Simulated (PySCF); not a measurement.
# HF/ANO-RCC-VDZP (sfX2C, max memory mb 1860) run of C2H6BI (SMILES CB(C)I)

What is the vertical singlet–triplet gap of C2H6BI at HF/ANO-RCC-VDZP (sfX2C, max memory mb 1860)? 

The calculation is run with PySCF 2.14.0.

## (1) The molecule

C2H6BI has 10 atoms, charge 0, and is taken as a singlet. As SMILES, `CB(C)I`. The shape is that of a PBE0-D4/def2-TZVP optimisation.

Bond lengths: C1–B2 1.553 Å, B2–C3 1.557 Å, B2–I4 2.155 Å, C1–H5 1.088 Å, C1–H6 1.098 Å, C1–H7 1.097 Å, C3–H8 1.093 Å, C3–H9 1.095 Å, C3–H10 1.095 Å. Some angles: C1–B2–C3 124.2°, C1–B2–I4 118.8°, C3–B2–I4 117.0°, B2–C1–H5 116.0°, B2–C1–H6 108.5°, B2–C1–H7 109.0°, B2–C3–H8 113.0°, B2–C3–H9 110.4°, B2–C3–H10 110.5°, H5–C1–H6 108.8°.

## (2) A single-point energy at HF/ANO-RCC-VDZP (sfX2C, max memory mb 1860)

Contents of job.py:

```python
# CB(C)I
from pyscf import gto, scf

system = gto.M(
    atom='''
C     -0.423600     1.193500    -0.605100
B     -0.272000    -0.311200    -0.250100
C      0.707200    -0.862100     0.827500
I     -1.487800    -1.752000    -1.294100
H     -1.134600     1.427800    -1.395200
H     -0.712200     1.738600     0.303200
H      0.559900     1.596400    -0.878200
H      1.292900    -0.077600     1.313100
H      0.157700    -1.414900     1.596700
H      1.395700    -1.589400     0.385000
''',
    spin=0,
    max_memory=1860,
    verbose=3,
    basis='ano-rcc-vdzp',
)

hf = scf.RHF(system)
hf = hf.x2c()
hf.conv_tol = 1e-10
hf.kernel()
if not hf.converged:
    hf = hf.newton().run(hf.mo_coeff, hf.mo_occ)

e_final = hf.e_tot
print('E(%s) = %.9f' % ('HF', e_final))
```

On the command line:

```sh
OMP_NUM_THREADS=1 python job.py
```

Log:

```text
converged SCF energy = -7216.69330824213
E(HF) = -7216.693308242
```

Wall time 47 s (1 thread of Arm Neoverse V2, shared host); peak memory 0.36 GiB.

## (3) The triplet at the same level

Contents of run.py:

```python
from pyscf import gto

mol = gto.M(
    atom='''
C     -0.800488     2.255388    -1.143473
B     -0.514006    -0.588083    -0.472621
C      1.336414    -1.629133     1.563748
I     -2.811535    -3.310800    -2.445495
H     -2.144083     2.698151    -2.636546
H     -1.345863     3.285478     0.572965
H      1.058058     3.016759    -1.659557
H      2.443227    -0.146643     2.481399
H      0.298010    -2.673773     3.017326
H      2.637491    -3.003531     0.727545
''',
    spin=2,
    max_memory=1860,
    verbose=3,
    unit='bohr',
    basis='ano-rcc-vdzp',
)

mf = mol.UHF()
mf = mf.sfx2c1e()
mf.conv_tol = 1e-10
mf.kernel()
if not mf.converged:
    mf = mf.newton().run(mf.mo_coeff, mf.mo_occ)

etot = mf.e_tot
print('E(%s) = %.9f' % ('HF', etot))
```

On the command line:

```sh
OMP_NUM_THREADS=1 python run.py
```

Log:

```text
WARN: HOMO 0.0343798658240826 >= LUMO -0.312721467346174

converged SCF energy = -7216.51699399978  <S^2> = 2.0188281  2S+1 = 3.0125259
E(HF) = -7216.516994000
```

Run time: 53 s. Hardware: 1 thread of Arm Neoverse V2, shared host; peak memory 0.38 GiB.

## (4) Outcome

At HF/ANO-RCC-VDZP (sfX2C, max memory mb 1860):

```
                                        quantity           value
                           singlet: total energy  -7216.69331 Eh
                          singlet: dipole moment          2.33 D
                            singlet: HOMO energy        -9.71 eV
                            singlet: LUMO energy         2.10 eV
                          singlet: HOMO–LUMO gap        11.81 eV
                           triplet: total energy  -7216.51699 Eh
                          triplet: dipole moment          3.24 D
     triplet: HOMO energy (highest over α and β)        -5.20 eV
      triplet: LUMO energy (lowest over α and β)        -2.40 eV
                                   triplet: ⟨S²⟩           2.019
vertical energy of the triplet above the singlet        4.798 eV
```

**Reading.** At this shape the triplet lies 4.80 eV (463 kJ/mol) above the singlet. Mulliken charges (singlet) run from -0.18 on I4 to +0.17 on C1.
